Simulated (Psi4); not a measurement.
**BSiH4OF (SMILES FBO[SiH3]), step by step**

We compute a geometry optimisation (PBE0-D4/def2-TZVP), then the harmonic vibrations of BSiH4OF. 

The calculation is run with Psi4 1.11.

### Step 1. The system as given

BSiH4OF has 8 atoms, charge 0, and is taken as a singlet. As SMILES, `FBO[SiH3]`. Geometry: relaxed at PBE0-D4/def2-TZVP. This is one conformer, not always the lowest. The run starts from this shape.

Bond lengths: F1–B2 1.324 Å, B2–O3 1.342 Å, O3–Si4 1.655 Å, B2–H5 1.198 Å, Si4–H6 1.481 Å, Si4–H7 1.485 Å, Si4–H8 1.481 Å. Angles: F1–B2–O3 118.3°, B2–O3–Si4 134.0°, F1–B2–H5 118.6°, O3–B2–H5 123.1°, O3–Si4–H6 108.0°, O3–Si4–H7 110.1°, O3–Si4–H8 108.0°, H6–Si4–H7 110.3°, H6–Si4–H8 110.2°, H7–Si4–H8 110.3°.

### Step 2. A geometry optimisation at PBE0-D4/def2-TZVP (density fitting) (run 1)

bfh4osi.in reads:

```
memory 1.6 GB

molecule {
  0 1
  F     -3.02242796    -3.21102263     2.69493843
  B     -1.29521829    -1.48834830     2.14105970
  O     -0.92124149    -0.90158833    -0.29782084
  Si     0.98454731     1.08243512    -1.78654708
  H     -0.14229638    -0.52628873     3.83576609
  H     -0.59923215     2.89317070    -3.21706975
  H      2.59024760     2.44851814     0.06538452
  H      2.57947616    -0.40496831    -3.54077984
  units au
}

set globals {
  geom_maxiter 60
}

E, wfn = optimize("pbe0-d4/def2-TZVP", return_wfn=True)
```

The run is started by

```bash
psi4 -n 1 bfh4osi.in bfh4osi.out
```

bfh4osi.out:

```text
Psi4 1.11 release

gradient() will perform analytic gradient computation.

   => Loading Basis Set <=

    Name: DEF2-TZVP
    Role: ORBITAL
    Keyword: BASIS

   => PBE0-D4(BJ,EEQ)ATM: Empirical Dispersion <=

        a1 =       0.400856
        a2 =       5.029288
       alp =      16.000000
        s6 =       1.000000
        s8 =       1.200655
        s9 =       1.000000
        ga =       3.000000
        gc =       2.000000
        wf =       6.000000

         ---------------------------------------------------------
                                   SCF
                              RKS Reference
                        1 Threads,   1525 MiB Core
         ---------------------------------------------------------

  ==> Geometry <==

    Molecular point group: c1
    Full point group: C1

    Geometry (in Bohr), charge = 0, multiplicity = 1:

       Center              X                  Y                   Z               Mass
    ------------   -----------------  -----------------  -----------------  -----------------
         F           -2.324980311030    -2.479295434273     2.475144147427    18.998403162730
         B           -0.597770641030    -0.756621104273     1.921265417427    11.009305360000
         O           -0.223793841030    -0.169861134273    -0.517615122573    15.994914619570
[... 4 lines of this table left out ...]
         H            3.276923808970     0.326758885727    -3.760574122573     1.007825032230

  Running in c1 symmetry.

  Rotational constants: A =      1.30937  B =      0.08295  C =      0.08021 [cm^-1]
  Rotational constants: A =  39253.99433  B =   2486.66647  C =   2404.74546 [MHz]
  Nuclear repulsion =  151.784365895137881

  Charge       = 0
  Multiplicity = 1
  Electrons    = 40
  Nalpha       = 20
  Nbeta        = 20

  ==> Algorithm <==

  SCF Algorithm Type is DF.
  DIIS enabled.
  MOM disabled.
  Fractional occupation disabled.
  Guess Type is SAD.
  Energy threshold   = 1.00e-08
  Density threshold  = 1.00e-08
  Integral threshold = 1.00e-12

  ==> Primary Basis <==

  Basis Set: DEF2-TZVP
    Blend: DEF2-TZVP
    Number of shells: 62
    Number of basis functions: 154
    Number of Cartesian functions: 174
    Spherical Harmonics?: true
    Max angular momentum: 3

  ==> DFT Potential <==

   => LibXC <=

    Version 7.1.2

   => Composite Functional: PBE0-D4BJEEQATM <=

    PBE0-d4bjeeqatm Hyb-GGA Exchange-Correlation Functional

    Deriv               =              1
    GGA                 =           TRUE
    Meta                =          FALSE

    Exchange Hybrid     =           TRUE
    MP2 Hybrid          =          FALSE

   => Exchange Functionals <=

    0.7500   Perdew, Burke & Ernzerhof

   => Exact (HF) Exchange <=

    0.2500               HF

   => Correlation Functionals <=

    1.0000   Perdew, Burke & Ernzerhof

   => LibXC Density Thresholds  <==

    XC_HYB_GGA_XC_PBEH:  1.00E-15

   => Molecular Quadrature <=

    Radial Scheme          =       TREUTLER
    Pruning Scheme         =           NONE
    Nuclear Scheme         =       TREUTLER

    Blocking Scheme        =         OCTREE
    BS radius alpha        =              1
    Pruning alpha          =              1
    Radial Points          =             75
    Spherical Points       =            302
    Total Points           =         173680
    Total Blocks           =           1349
    Max Points             =            256
    Max Functions          =            146
    Weights Tolerance      =       1.00E-15

   => Loading Basis Set <=

    Name: (DEF2-TZVP AUX)
    Role: JKFIT
    Keyword: DF_BASIS_SCF

  ==> Integral Setup <==

  DFHelper Memory: AOs need 0.079 GiB; user supplied 0.545 GiB.
  SCF_SUBTYPE=INCORE selected. In-core MEM_DF algorithm will be used.
  Using in-core AOs.

  ==> MemDFJK: Density-Fitted J/K Matrices <==

    J tasked:                   Yes
    K tasked:                   Yes
    wK tasked:                   No
    Memory [MiB]:               557
    Algorithm:                 Core
    Schwarz Cutoff:           1E-12
    Mask sparsity (%):       4.5202
    Fitting Condition:        1E-10

   => Auxiliary Basis Set <=

  Basis Set: (DEF2-TZVP AUX)
    Blend: DEF2-UNIVERSAL-JKFIT
    Number of shells: 137
    Number of basis functions: 429
    Number of Cartesian functions: 510
    Spherical Harmonics?: true
    Max angular momentum: 4

  Cached 100.0% of DFT collocation blocks in 0.573 [GiB].

  Minimum eigenvalue in the overlap matrix is 3.0286627216E-04.
  Reciprocal condition number of the overlap matrix is 4.7146441146E-05.
    Using symmetric orthogonalization.

  ==> Pre-Iterations <==

  SCF Guess: Superposition of Atomic Densities via on-the-fly atomic UHF (no occupation information).

   -------------------------
    Irrep   Nso     Nmo
   -------------------------
     A        154     154
   -------------------------
    Total     154     154
   -------------------------

  ==> Iterations <==

                           Total Energy        Delta E     RMS |[F,P]|

[... 1 line left out ...]
   @DF-RKS iter   1:  -491.52799035509753   -5.55556e-01   4.85360e-03 DIIS/ADIIS
[... 1 line left out ...]
   @DF-RKS iter   3:  -491.70699423942540   -4.50320e-01   9.67405e-04 DIIS/ADIIS
[... 1 line left out ...]
   @DF-RKS iter   5:  -491.71449111731192   -6.96519e-04   1.29190e-04 DIIS/ADIIS
[... 1 line left out ...]
   @DF-RKS iter   7:  -491.71461097716474   -1.43198e-06   1.74588e-06 DIIS
[... 1 line left out ...]
   @DF-RKS iter   9:  -491.71461101012744   -2.44853e-09   9.33835e-08 DIIS
[... 1 line left out ...]
   @DF-RKS iter  11:  -491.71461101021617   -2.10321e-12   2.40358e-09 DIIS
[... 28 lines left out ...]
    Final Occupation by Irrep:
[... 9 lines left out ...]
    Nuclear Repulsion Energy =            151.7843658951378814
[... 1 line left out ...]
    Two-Electron Energy =                 372.4761672186473334
[... 1 line left out ...]
    Empirical Dispersion Energy =          -0.0037652558123299
[... 1 line left out ...]
    Total Energy =                       -491.7146110102161742
[... 15 lines left out ...]
 Dipole Y            :         -4.7856155            5.2799595            0.4943440
[... 107 lines left out ...]
    Weights Tolerance      =       1.00E-15
[... 49 lines left out ...]
	Measures of convergence in internal coordinates in au.
[... 6 lines left out ...]
	  Convergence Criteria     1.00e-06 *    3.00e-04 *             o    1.20e-03 *             o~
[... 210 lines left out ...]
                           Total Energy        Delta E     RMS |[F,P]|
[... 2 lines left out ...]
   @DF-RKS iter   1:  -491.71461037153034   -8.24351e-05   1.48051e-06 DIIS
[... 1 line left out ...]
   @DF-RKS iter   3:  -491.71461040248170   -1.02396e-08   5.92674e-07 DIIS
[... 1 line left out ...]
   @DF-RKS iter   5:  -491.71461040531523   -5.36602e-11   5.33330e-08 DIIS
[... 1 line left out ...]
   @DF-RKS iter   7:  -491.71461040533455   -6.25278e-13   7.38808e-10 DIIS
[... 28 lines left out ...]
    Final Occupation by Irrep:
[... 9 lines left out ...]
    Nuclear Repulsion Energy =            151.7753375931042399
[... 1 line left out ...]
    Two-Electron Energy =                 372.4672670104374674
[... 1 line left out ...]
    Empirical Dispersion Energy =          -0.0037651144328834
[... 1 line left out ...]
    Total Energy =                       -491.7146104053345539
[... 13 lines left out ...]
 L = 1.  Multiply by 2.5417464519 to convert [e a0] to [Debye]
 Dipole X            :         -4.5752533            5.0645326            0.4892793
 Dipole Y            :         -4.7833446            5.2790510            0.4957064
 Dipole Z            :          3.8707674           -4.0836449           -0.2128775
 Magnitude           :                                                    0.7283103

 ------------------------------------------------------------------------------------

	total time  =          7 seconds =       0.12 minutes

         ------------------------------------------------------------
                                   SCF GRAD
         ------------------------------------------------------------

  ==> Geometry <==

    Molecular point group: c1
    Full point group: C1

    Geometry (in Bohr), charge = 0, multiplicity = 1:

       Center              X                  Y                   Z               Mass
    ------------   -----------------  -----------------  -----------------  -----------------
         F           -2.324002621116    -2.481164525578     2.474464237801    18.998403162730
         B           -0.599569601528    -0.755073477772     1.921937517150    11.009305360000
         O           -0.224481669888    -0.168673511613    -0.516865684223    15.994914619570
[... 4 lines of this table left out ...]
         H            3.277591367845     0.325873583758    -3.759498582468     1.007825032230

  Nuclear repulsion =  151.775337593104240

  ==> Basis Set <==

  Basis Set: DEF2-TZVP
    Blend: DEF2-TZVP
    Number of shells: 62
    Number of basis functions: 154
    Number of Cartesian functions: 174
    Spherical Harmonics?: true
    Max angular momentum: 3

  ==> DFJKGrad: Density-Fitted SCF Gradients <==

    Gradient:                    1
    J tasked:                  Yes
    K tasked:                  Yes
    wK tasked:                  No
    Integrals threads:           1
    Memory [MiB]:             1144
    Schwarz Cutoff:          1E-12
    Fitting Condition:       1E-10

   => Auxiliary Basis Set <=

  Basis Set: (DEF2-TZVP AUX)
    Blend: DEF2-UNIVERSAL-JKFIT
    Number of shells: 137
    Number of basis functions: 429
    Number of Cartesian functions: 510
    Spherical Harmonics?: true
    Max angular momentum: 4

  ==> DFT Potential <==

   => LibXC <=

    Version 7.1.2

   => Composite Functional: PBE0-D4BJEEQATM <=

    PBE0-d4bjeeqatm Hyb-GGA Exchange-Correlation Functional

    Deriv               =              1
    GGA                 =           TRUE
    Meta                =          FALSE

    Exchange Hybrid     =           TRUE
    MP2 Hybrid          =          FALSE

   => Exchange Functionals <=

    0.7500   Perdew, Burke & Ernzerhof

   => Exact (HF) Exchange <=

    0.2500               HF

   => Correlation Functionals <=

    1.0000   Perdew, Burke & Ernzerhof

   => LibXC Density Thresholds  <==

    XC_HYB_GGA_XC_PBEH:  1.00E-15

   => Molecular Quadrature <=

    Radial Scheme          =       TREUTLER
    Pruning Scheme         =           NONE
    Nuclear Scheme         =       TREUTLER

    Blocking Scheme        =         OCTREE
    BS radius alpha        =              1
    Pruning alpha          =              1
    Radial Points          =             75
    Spherical Points       =            302
    Total Points           =         173677
    Total Blocks           =           1353
    Max Points             =            255
    Max Functions          =            146
    Weights Tolerance      =       1.00E-15

  -Total Gradient:
     Atom            X                  Y                   Z
    ------   -----------------  -----------------  -----------------
       1        0.000145139533    -0.000047108124     0.000031109929
       2       -0.000250814491     0.000345612712     0.000034997542
       3        0.000081631068    -0.000097733376    -0.000024482320
[... 4 lines of this table left out ...]
       8        0.000001380065     0.000010580823    -0.000021065347

	total time  =          1 seconds =       0.02 minutes

    			-----------------------------------------

    			 OPTKING 3.0: for geometry optimizations

    			        with contributions from

    			-----------------------------------------

	                            ===> Fragment 1 <==

	 Z (Atomic Numbers)          Masses                          Geom
	       9.000000            18.998403         -2.32400262 -2.48116453  2.47446424
	       5.000000            11.009305         -0.59956960 -0.75507348  1.92193752
	       8.000000            15.994915         -0.22448167 -0.16867351 -0.51686568
[... 4 lines of this table left out ...]
	       1.000000             1.007825          3.27759137  0.32587358 -3.75949858

	 - Coordinate -           - BOHR/RAD -       - ANG/DEG -
	 R(1,2)           =         2.501669           1.323826
	 R(2,3)           =         2.536201           1.342100
	 R(2,5)           =         2.264280           1.198205
[... 18 lines of this table left out ...]
	 D(4,3,2,5)       =        -0.002691          -0.154175

	        --- Internal Coordinate Step in ANG or DEG, aJ/ANG or AJ/DEG ---
	-------------------------------------------------------------------------------
	           Coordinate      Previous         Force          Change          New
	           ----------      --------        ------          ------        ------
	               R(1,2)       1.32383        0.00015        0.00004       1.32386
	               R(2,3)       1.34210       -0.00000        0.00000       1.34210
	               R(2,5)       1.19821       -0.00004        0.00000       1.19821
[... 18 lines of this table left out ...]
	           D(4,3,2,5)      -0.15418        0.00002        0.12048      -0.03370
	-------------------------------------------------------------------------------

	                                 ==> Convergence Check <==

	Measures of convergence in internal coordinates in au.

	Criteria marked as inactive (o), active & met (*), and active & unmet ( ).

	----------------------------------------------------------------------------------------------
	   Step    Total Energy     Delta E     Max Force     RMS Force      Max Disp      RMS Disp
	----------------------------------------------------------------------------------------------
	  Convergence Criteria     1.00e-06 *    3.00e-04 *             o    1.20e-03 *             o
	----------------------------------------------------------------------------------------------
	     2    -491.71461041    6.05e-07 *    2.97e-04 *    9.00e-05 o    2.39e-03      6.90e-04 o  ~
	----------------------------------------------------------------------------------------------

Next Geometry in Ang
	Fragment 1 (Ang)

	    F  -1.2307583198  -1.3123111697   1.3093482595
	    B  -0.3164508496  -0.4005764608   1.0171257825
	    O  -0.1182549041  -0.0896914836  -0.2733411300
[... 4 lines of this table left out ...]
	    H   1.7345331730   0.1728197544  -1.9897595306

    Final optimized geometry and variables:
    Molecular point group: c1
    Full point group: C1

    Geometry (in Bohr), charge = 0, multiplicity = 1:

    F           -2.324002621116    -2.481164525578     2.474464237801
    B           -0.599569601528    -0.755073477772     1.921937517150
    O           -0.224481669888    -0.168673511613    -0.516865684223
[... 4 lines of this table left out ...]
    H            3.277591367845     0.325873583758    -3.759498582468

    Psi4 run time: 0:00:20.40
```

Standard output:

```text
Optimizer: Optimization complete!
```

Wall time 22 s (1 thread of Intel Xeon 6975P-C (Granite Rapids), shared host); peak memory 0.93 GiB.

After the run. Bond lengths: F1–B2 1.324 Å, B2–O3 1.342 Å, O3–Si4 1.655 Å, B2–H5 1.198 Å, Si4–H6 1.481 Å, Si4–H7 1.485 Å, Si4–H8 1.481 Å. Angles: F1–B2–O3 118.3°, B2–O3–Si4 134.0°, F1–B2–H5 118.6°, O3–B2–H5 123.1°, O3–Si4–H6 108.0°, O3–Si4–H7 110.1°, O3–Si4–H8 108.0°, H6–Si4–H7 110.2°, H6–Si4–H8 110.2°, H7–Si4–H8 110.2°.

[end of part 1 of 2]
